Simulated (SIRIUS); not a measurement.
**MoSe in SIRIUS: the effect of smearing width**

The system is MoSe.

```
Mo Se
1.0
     3.47067    0.00000    0.00000
    -1.73533    3.00569    0.00000
     0.00000    0.00000    4.37280
Mo Se
1 1
Direct
  0.66667 0.33333 0.02544
  0.33333 0.66667 0.11843
```

The cell was built by a generator and needn't be a form met in nature.

Alike in all runs:

```yaml
Program: SIRIUS 7.12.0
Task: single point
Functional: PBE
Potentials_or_basis: all-electron FP-LAPW
Cutoff: 284 eV
Basis: apw+lo standard
k_mesh: 9 × 9 × 6
Spin: no spin polarisation
```

```csv
smearing width,occupations,largest force (eV/Å)
0.01,"fermi-dirac, width 0.01 eV",6.09
0.03,"fermi-dirac, width 0.03 eV",6.13
0.1,"fermi-dirac, width 0.1 eV",6.23
0.2,"fermi-dirac, width 0.2 eV",6.34
0.3,"fermi-dirac, width 0.3 eV",?
```

**Question.** What does the run with smearing width 0.3 give?

**Answer.** Largest force 6.43 eV/Å.

Worked out: A parabola through the other rows of the largest force, of slope 0.36 eV/Å per unit of smearing width there, extrapolates to 6.40 eV/Å, against the run's 6.43.

Caveats: forces of over 1 eV/Å show positions far from the minimum, so gaps and moduli don't describe the material at rest.

Cost: 5 timed runs behind this (PBE single point; inputs of 2 atoms) took 3.6 to 4.1 min of wall time each (median 3.6 min), on one thread of Arm Neoverse V2. The hosts were shared, so the times are rough.
